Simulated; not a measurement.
# Ac2C (antiCdI2): response to moved atoms and strain

How does Ac2C (antiCdI2) push back when it is distorted? Each run changes the relaxed cell in one way. The cell was built by placing the elements on the sites of a structure type; the runs don't test whether it is the stable form.

Computed with an electronic-structure code (DFT PBEsol, scalar-relativistic, plane waves, PAW, unless a step's input says otherwise).

### Step 1. The structure to begin with

It takes space group P-3m1 (No. 164, trigonal). Conventional cell: a = 3.843 Å, b = 3.843 Å, c = 6.920 Å, α = 90.00°, β = 90.00°, γ = 120.00°. Ac (site symmetry 3m) has 3 C at 2.68 Å as nearest neighbours. C (site symmetry -3m) is surrounded by 6 Ac at 2.68 Å.

Coordinates:

```cif
data_structure
_symmetry_space_group_name_H-M 'P-3m1'
_symmetry_Int_Tables_number 164
_cell_length_a 3.8431
_cell_length_b 3.8431
_cell_length_c 6.9201
_cell_angle_alpha 90.000
_cell_angle_beta 90.000
_cell_angle_gamma 120.000
_cell_volume 88.51
loop_
_atom_site_label
_atom_site_type_symbol
_atom_site_symmetry_multiplicity
_atom_site_Wyckoff_symbol
_atom_site_fract_x
_atom_site_fract_y
_atom_site_fract_z
_atom_site_occupancy
Ac1 Ac 2 d 0.33333 0.66667 0.21744 1
C1 C 1 a 0.00000 0.00000 0.00000 1
```

This cell comes from an earlier session at PBEsol: 29.504 Å³/atom at 0.09 GPa, on a 10×10×6 mesh.

The changes: atom 2 (Ac) moved 0.02 Å along z; strain e2 = -0.02, atoms carried along.

### Step 2. Atom 2 (Ac) moved 0.02 Å along z

File input.yaml:

```yaml
crystal:
  lattice:
    - [3.8430967217, -1.0e-10, 0.0]
    - [-1.9215483608, 3.3282193902, 0.0]
    - [0.0, 0.0, 6.9200991733]
  atoms:
    - { symbol: Ac, position: [0.3333333333, 0.6666666667, 0.2174425617] }
    - { symbol: Ac, position: [0.6666666667, 0.3333333333, 0.7854475703] }
    - { symbol: C, position: [0.0, 0.0, 0.0] }
basis:
  ecutwfc: 600
  ecutrho_ratio: 5
kpoints:
  mp_grid: { grid: [10, 10, 6] }
hamiltonian:
  xc: pbesol
scf:
  occupations: { method: gaussian, width: 0.05 }
output:
  forces: true
  stress: true
  eigenvalues: true
```

Output:

```text
Warning: RAYON_NUM_THREADS=4 ignored (pool sized by the plan → 4); use --threads N
Engine: dft, aarch64-unknown-linux-gnu
Pseudopotentials: kind: paw
Pseudopotential: Ac, paw, valence charge 21, recommended cutoff 590 eV (normal), Ac.paw
Pseudopotential: C, paw, valence charge 4, recommended cutoff 420 eV (normal), C.paw
Functional definition: PBEsol
  exchange = pbesol_x
  correlation = pbesol_c
Crystal: 3 atoms, lattice volume = 88.513 Å³
Basis set: ecut = 600 eV, 2985 PW (Γ), exchange–correlation on 72×72×128 points (8 copies of the dense FFT grid, shifted against one another)
Bands: 28, of which v1, the nominal top of the filled ones, is band 23 counted from 1 (22 counted from 0)
Symmetry: 6 space group operations
Space group: P3m1 (ITA 156), of the structure as read, at distance tolerance 4.5e-5 Å
k-points: 72 of 600 (time reversal used)
Non-local potential: Ac, projectors of the file, l = 0: 3, l = 1: 3, l = 2: 3, l = 3: 3
Non-local potential: C, projectors of the file, l = 0: 2, l = 1: 2, l = 2: 1
PAW form: soft (Blöchl's): semilocal exchange-correlation on the pseudo side does not see the compensation charge
PAW frozen core: Ac, regenerated for the run's functional, and the local potential with it (the file was generated under x = pbe(κ = 0.804, μ = 0.2195149727645171), c = pbe(β = 0.06672455060314922))
PAW frozen core: C, regenerated for the run's functional, and the local potential with it (the file was generated under x = pbe(κ = 0.804, μ = 0.2195149727645171), c = pbe(β = 0.06672455060314922))
PAW one-centre angular grid: Ac, 590 points (default); XC on 64 Gauss nodes
PAW one-centre angular grid: C, 110 points (default); XC on 64 Gauss nodes
Initial density: superposition of atomic densities (chi_scale 0.1, normalization cell, long waves kept (reshape's long-wave potential 0.12 eV rms))
Initial wavefunctions: pseudopotential atomic-orbital guess
Functional: x = pbesol(κ = 0.804, μ = 0.12345679012345678), c = pbesol(β = 0.046)
SCF iter   1: F=—  HF=-31964.285361 eV  |F-HF|=—  |Δ(HF+E_count)|=         —  Δρ=4.30e-2  dr2=6.06e0  ethr=3.10e-3  ⟨swp⟩=9.1  Hψ=10301  notcnv=0
preconditioner: auto → Kerker (q_TF=auto, 2.446 Å⁻¹)  [metal: Δε(μ)=0.019 eV  Ē_g=11.615 eV  σ=0.050 eV  W_gap=0.20  n_scr=22 (ndim 8)  ℏωp=18.5 eV  f_vac=0.000  D(μ)=2.66/eV (n_scr^D=22)]
SCF iter   2: F=—  HF=-31963.538967 eV  |F-HF|=—  |Δ(HF+E_count)|=   7.46e-1  Δρ=1.90e-2  dr2=1.41e0  ethr=3.10e-3  ⟨swp⟩=3.0  Hψ=3431  notcnv=0  defer=50
SCF iter   3: F=—  HF=-31963.344902 eV  |F-HF|=—  |Δ(HF+E_count)|=   1.94e-1  Δρ=8.93e-3  dr2=3.21e-1  ethr=3.06e-3  ⟨swp⟩=2.0  Hψ=2251  notcnv=0  defer=50
SCF iter   4: F=—  HF=-31963.290586 eV  |F-HF|=—  |Δ(HF+E_count)|=   5.43e-2  Δρ=1.71e-3  dr2=3.21e-3  ethr=6.97e-4  ⟨swp⟩=3.1  Hψ=3089  notcnv=0  defer=48
SCF iter   5: F=—  HF=-31963.291185 eV  |F-HF|=—  |Δ(HF+E_count)|=   5.99e-4  Δρ=5.41e-4  dr2=4.01e-4  ethr=6.98e-6  ⟨swp⟩=2.1  Hψ=2833  notcnv=0  defer=45
SCF iter   6: F=—  HF=-31963.291166 eV  |F-HF|=—  |Δ(HF+E_count)|=   1.83e-5  Δρ=1.27e-4  dr2=1.84e-5  ethr=8.71e-7  ⟨swp⟩=1.3  Hψ=2094  notcnv=0  defer=45
SCF iter   7: F=—  HF=-31963.291171 eV  |F-HF|=—  |Δ(HF+E_count)|=   4.50e-6  Δρ=3.23e-5  dr2=1.45e-6  ethr=4.00e-8  ⟨swp⟩=2.3  Hψ=2672  notcnv=0  defer=45
SCF iter   8: F=-31963.291171 eV  HF=-31963.291171 eV  |F-HF|=2.32e-8  |Δ(HF+E_count)|=   1.16e-8  Δρ=8.66e-6  dr2=9.86e-8  ethr=2.17e-10  ⟨swp⟩=10.0  Hψ=12094  notcnv=0
SCF 1 converged in 8 iterations: F = -31963.291171 eV  dr2 = 9.86e-8
SCF converged after 8 iterations
Free energy (F): -31963.291171 eV
Harris-Foulkes:  -31963.291171 eV  (|F-HF|=2.32e-8)
Internal energy: -31963.289818 eV  (E = F + TS)
E sigma→0 (E₀):  -31963.290494 eV
Entropy (-TS):   -0.001353 eV (-0.451 meV/atom)
Fermi energy:    13.362101 eV
--- Per-component energies (eV) ---
  E_band       = -1206.938831
  E_kinetic    = 882.198177
  E_local      = -7096.925420  (includes V_loc(G=0)·N_el)
  E_nonlocal   = 1296.102828
  E_hartree    = 2550.126374
  E_xc         = -1275.667714
  E_vxc        = -507.673201  (∫ρ·V_xc dr)
  E_paw        = -23053.135001  (= ΣΔE_a)
  E_vpaw       = -880.903865  (= ΣTr[D̂ρ^β])
  E_aug_tail   = 0.001304  (compensation charges beyond the density's cutoff)
  E_ewald      = -5266.487084
  E_core_change = 0.496718  (= ΣΔE_core)
  E_smearing   = -0.001353  (= −TS)
  E_closure    = -0.000000  (closes the sum)
  Σ components = -31963.291171   (vs F -31963.291171, Δ=0.00e0)
--- Forces (eV/Å), atoms counted from 1 ---
  atom   1  Ac    -0.00000000     0.00000000     0.10891343
  atom   2  Ac     0.00000000    -0.00000000    -0.15067751
  atom   3  C      0.00000000     0.00000000     0.04176058
  max |Σ_I F_I| component: 3.50e-6 eV/Å
--- Stress (GPa, compression-positive) ---
        0.290236       0.000000       0.000000
        0.000000       0.290236       0.000000
        0.000000       0.000000       0.628658
  P = ⅓ Tr σ = 0.4030 GPa (4.030 kbar)
--- Band table (eV; the first three rows and the last of 72) ---
  k-point 0: bands = ["-60.4848", "-60.4848", "-60.4684", "-60.4654", "-60.4654", "-60.4551", "-60.4551", "-60.4399", "-60.4365", "-60.4365", "-21.5236", "-21.3962", "-2.4640", "-0.7088", "-0.7072", "-0.7072", "-0.5631", "-0.5631", "4.9158", "9.8076", "11.5523", "11.5523", "11.5652", "14.4758", "14.8557", "15.5258", "15.5258", "16.3833"]
  k-point 1: bands = ["-60.4848", "-60.4848", "-60.4684", "-60.4654", "-60.4654", "-60.4551", "-60.4551", "-60.4399", "-60.4365", "-60.4365", "-21.5214", "-21.3985", "-2.4199", "-0.7850", "-0.7033", "-0.7033", "-0.5671", "-0.5671", "4.9772", "9.7411", "11.5452", "11.5452", "11.7416", "14.1195", "15.0720", "15.4576", "15.4576", "16.0604"]
  k-point 2: bands = ["-60.4848", "-60.4848", "-60.4684", "-60.4654", "-60.4654", "-60.4551", "-60.4551", "-60.4399", "-60.4365", "-60.4365", "-21.5167", "-21.4034", "-2.3190", "-0.9478", "-0.6948", "-0.6948", "-0.5759", "-0.5759", "5.0994", "9.6214", "11.5311", "11.5311", "12.1880", "13.5365", "15.2340", "15.3458", "15.3458", "15.8883"]
  k-point 71: bands = ["-60.4845", "-60.4844", "-60.4680", "-60.4655", "-60.4655", "-60.4548", "-60.4547", "-60.4396", "-60.4366", "-60.4365", "-21.3549", "-21.3265", "-2.3183", "-1.9924", "-1.8706", "-1.5188", "-0.9595", "-0.8733", "5.3552", "11.1236", "11.2483", "12.2137", "13.7184", "14.5807", "14.6536", "14.8700", "15.1045", "16.0421"]
```

Run time: 14 s. Hardware: 4 threads of an Arm CPU, shared host; peak memory 0.65 GiB.

In short: volume 29.504 Å³/atom, pressure 0.40 GPa, a metal on this mesh.

Forces on the atoms, as numbers:

| atom | x (eV/Å) | y (eV/Å) | z (eV/Å) |
| --- | --- | --- | --- |
| Ac1 | 0.000 | 0.000 | 0.109 |
| Ac2 | 0.000 | 0.000 | -0.151 |
| C3 | 0.000 | 0.000 | 0.042 |

### Step 3. Strain e2 = -0.02, atoms carried along

File input.yaml:

```yaml
crystal:
  lattice:
    - [3.8430967217, -1.0e-10, 0.0]
    - [-1.9215483608, 3.2616550024, 0.0]
    - [0.0, 0.0, 6.9200991733]
  atoms:
    - { symbol: Ac, position: [0.3333333333, 0.6666666667, 0.2174425617] }
    - { symbol: Ac, position: [0.6666666667, 0.3333333333, 0.7825574383] }
    - { symbol: C, position: [0.0, 0.0, 0.0] }
basis:
  ecutwfc: 600
  ecutrho_ratio: 5
kpoints:
  mp_grid: { grid: [10, 10, 6] }
hamiltonian:
  xc: pbesol
scf:
  occupations: { method: gaussian, width: 0.05 }
output:
  forces: true
  stress: true
  eigenvalues: true
```

Output:

```text
Warning: RAYON_NUM_THREADS=4 ignored (pool sized by the plan → 4); use --threads N
[... 7 set-up lines as earlier in the session ...]
Crystal: 3 atoms, lattice volume = 86.742 Å³
Basis set: ecut = 600 eV, 2925 PW (Γ), exchange–correlation on 72×72×128 points (8 copies of the dense FFT grid, shifted against one another)
Bands: 28, of which v1, the nominal top of the filled ones, is band 23 counted from 1 (22 counted from 0)
Symmetry: 4 space group operations
Space group: C2/m (ITA 12), of the structure as read, at distance tolerance 4.4e-5 Å
k-points: 172 of 600
[... 10 set-up lines as earlier in the session ...]
SCF iter   1: F=—  HF=-31964.262951 eV  |F-HF|=—  |Δ(HF+E_count)|=         —  Δρ=4.37e-2  dr2=5.99e0  ethr=3.10e-3  ⟨swp⟩=9.2  Hψ=24679  notcnv=0
preconditioner: auto → Kerker (q_TF=auto, 2.455 Å⁻¹)  [metal: Δε(μ)=0.007 eV  Ē_g=11.625 eV  σ=0.050 eV  W_gap=0.07  n_scr=22 (ndim 8)  ℏωp=18.7 eV  f_vac=0.000  D(μ)=2.39/eV (n_scr^D=22)]
SCF iter   2: F=—  HF=-31963.519543 eV  |F-HF|=—  |Δ(HF+E_count)|=   7.43e-1  Δρ=1.90e-2  dr2=1.37e0  ethr=3.10e-3  ⟨swp⟩=3.0  Hψ=8223  notcnv=0  defer=119
SCF iter   3: F=—  HF=-31963.331587 eV  |F-HF|=—  |Δ(HF+E_count)|=   1.88e-1  Δρ=8.95e-3  dr2=3.07e-1  ethr=2.97e-3  ⟨swp⟩=2.0  Hψ=5383  notcnv=0  defer=119
SCF iter   4: F=—  HF=-31963.279689 eV  |F-HF|=—  |Δ(HF+E_count)|=   5.19e-2  Δρ=1.65e-3  dr2=2.85e-3  ethr=6.68e-4  ⟨swp⟩=3.1  Hψ=7475  notcnv=0  defer=121
SCF iter   5: F=—  HF=-31963.280248 eV  |F-HF|=—  |Δ(HF+E_count)|=   5.59e-4  Δρ=5.12e-4  dr2=3.41e-4  ethr=6.21e-6  ⟨swp⟩=2.0  Hψ=6607  notcnv=0  defer=120
SCF iter   6: F=—  HF=-31963.280231 eV  |F-HF|=—  |Δ(HF+E_count)|=   1.66e-5  Δρ=1.18e-4  dr2=1.60e-5  ethr=7.42e-7  ⟨swp⟩=1.4  Hψ=5043  notcnv=0  defer=120
SCF iter   7: F=—  HF=-31963.280337 eV  |F-HF|=—  |Δ(HF+E_count)|=   1.06e-4  Δρ=2.99e-5  dr2=1.26e-6  ethr=3.48e-8  ⟨swp⟩=2.1  Hψ=6141  notcnv=0  defer=120
SCF iter   8: F=-31963.280337 eV  HF=-31963.280337 eV  |F-HF|=1.14e-8  |Δ(HF+E_count)|=   1.08e-8  Δρ=7.73e-6  dr2=7.14e-8  ethr=2.17e-10  ⟨swp⟩=12.5  Hψ=28336  notcnv=0
SCF 1 converged in 8 iterations: F = -31963.280337 eV  dr2 = 7.14e-8
SCF converged after 8 iterations
Free energy (F): -31963.280337 eV
Harris-Foulkes:  -31963.280337 eV  (|F-HF|=1.14e-8)
Internal energy: -31963.278912 eV  (E = F + TS)
E sigma→0 (E₀):  -31963.279624 eV
Entropy (-TS):   -0.001425 eV (-0.475 meV/atom)
Fermi energy:    13.670216 eV
--- Per-component energies (eV) ---
  E_band       = -1191.677273
  E_kinetic    = 883.295552
  E_local      = -7027.673214  (includes V_loc(G=0)·N_el)
  E_nonlocal   = 1296.324706
  E_hartree    = 2522.817191
  E_xc         = -1276.108598
  E_vxc        = -508.265854  (∫ρ·V_xc dr)
  E_paw        = -23053.220226  (= ΣΔE_a)
  E_vpaw       = -881.001221  (= ΣTr[D̂ρ^β])
  E_aug_tail   = 0.001339  (compensation charges beyond the density's cutoff)
  E_ewald      = -5309.212381
  E_core_change = 0.496718  (= ΣΔE_core)
  E_smearing   = -0.001425  (= −TS)
  E_closure    = -0.000000  (closes the sum)
  Σ components = -31963.280337   (vs F -31963.280337, Δ=0.00e0)
--- Forces (eV/Å), atoms counted from 1 ---
  atom   1  Ac    -0.00000000    -0.00129826     0.10733344
  atom   2  Ac     0.00000000     0.00129826    -0.10733344
  atom   3  C     -0.00000000     0.00000000     0.00000000
  max |Σ_I F_I| component: 7.89e-31 eV/Å
--- Stress (GPa, compression-positive) ---
        0.950334       0.000000       0.000000
        0.000000       2.179359       0.003014
        0.000000       0.003014       0.734391
  P = ⅓ Tr σ = 1.2880 GPa (12.880 kbar)
--- Band table (eV; the first three rows and the last of 172) ---
  k-point 0: bands = ["-60.1181", "-60.1181", "-60.1176", "-60.1175", "-60.0999", "-60.0997", "-60.0971", "-60.0968", "-60.0966", "-60.0963", "-21.1905", "-21.0646", "-2.1857", "-0.3784", "-0.3404", "-0.3023", "-0.2040", "-0.1660", "5.2391", "10.0830", "11.8147", "11.9095", "11.9512", "14.6786", "15.1245", "15.7291", "16.0385", "16.6846"]
  k-point 1: bands = ["-60.1181", "-60.1181", "-60.1176", "-60.1175", "-60.0999", "-60.0997", "-60.0971", "-60.0968", "-60.0966", "-60.0963", "-21.1880", "-21.0672", "-2.1392", "-0.4596", "-0.3363", "-0.2982", "-0.2082", "-0.1703", "5.3063", "10.0154", "11.8076", "11.9421", "12.0836", "14.3481", "15.3381", "15.6614", "15.9704", "16.3697"]
  k-point 2: bands = ["-60.1181", "-60.1181", "-60.1176", "-60.1175", "-60.0999", "-60.0998", "-60.0971", "-60.0968", "-60.0966", "-60.0963", "-21.1827", "-21.0727", "-2.0325", "-0.6334", "-0.3272", "-0.2892", "-0.2175", "-0.1796", "5.4403", "9.8921", "11.7935", "11.9286", "12.5194", "13.7963", "15.5176", "15.5505", "15.8593", "16.1885"]
  k-point 171: bands = ["-60.1178", "-60.1178", "-60.1172", "-60.1171", "-60.0996", "-60.0994", "-60.0971", "-60.0970", "-60.0966", "-60.0965", "-21.0300", "-20.9882", "-2.0922", "-1.6945", "-1.2306", "-1.0158", "-0.7611", "-0.4990", "5.6395", "11.3354", "12.0624", "12.2721", "13.3824", "14.3202", "14.5795", "15.8425", "16.1385", "16.9259"]
```

It took 18 s on 4 threads of an Arm CPU, shared host; peak memory 0.92 GiB.

Result: volume 28.914 Å³/atom, pressure 1.29 GPa, a metal on this mesh.

Forces on the atoms, as numbers:

| atom | x (eV/Å) | y (eV/Å) | z (eV/Å) |
| --- | --- | --- | --- |
| Ac1 | 0.000 | -0.001 | 0.107 |
| Ac2 | 0.000 | 0.001 | -0.107 |

### Step 4. The distortions side by side

| change | change of free energy (meV/atom) | largest force (eV/Å) | largest change of stress (GPa) |
| --- | --- | --- | --- |
| atom 2 (Ac) moved 0.02 Å along z | 0.50 | 0.151 | 0.55 |
| strain e2 = -0.02, atoms carried along | 4.11 | 0.107 | 2.08 |

Moving atom 2 by 0.02 Å meets a restoring force of 0.151 eV/Å along the move, a force constant of about 7.5 eV/Å². The strain e2 = -0.02 changes that stress component by +2.08 GPa (compression positive), a ratio of 104 GPa; that is a secant over a finite strain with the atoms carried along, not the elastic constant. Not one of these changes lowers the energy. Spin–orbit coupling, which matters for such heavy elements, is left out.
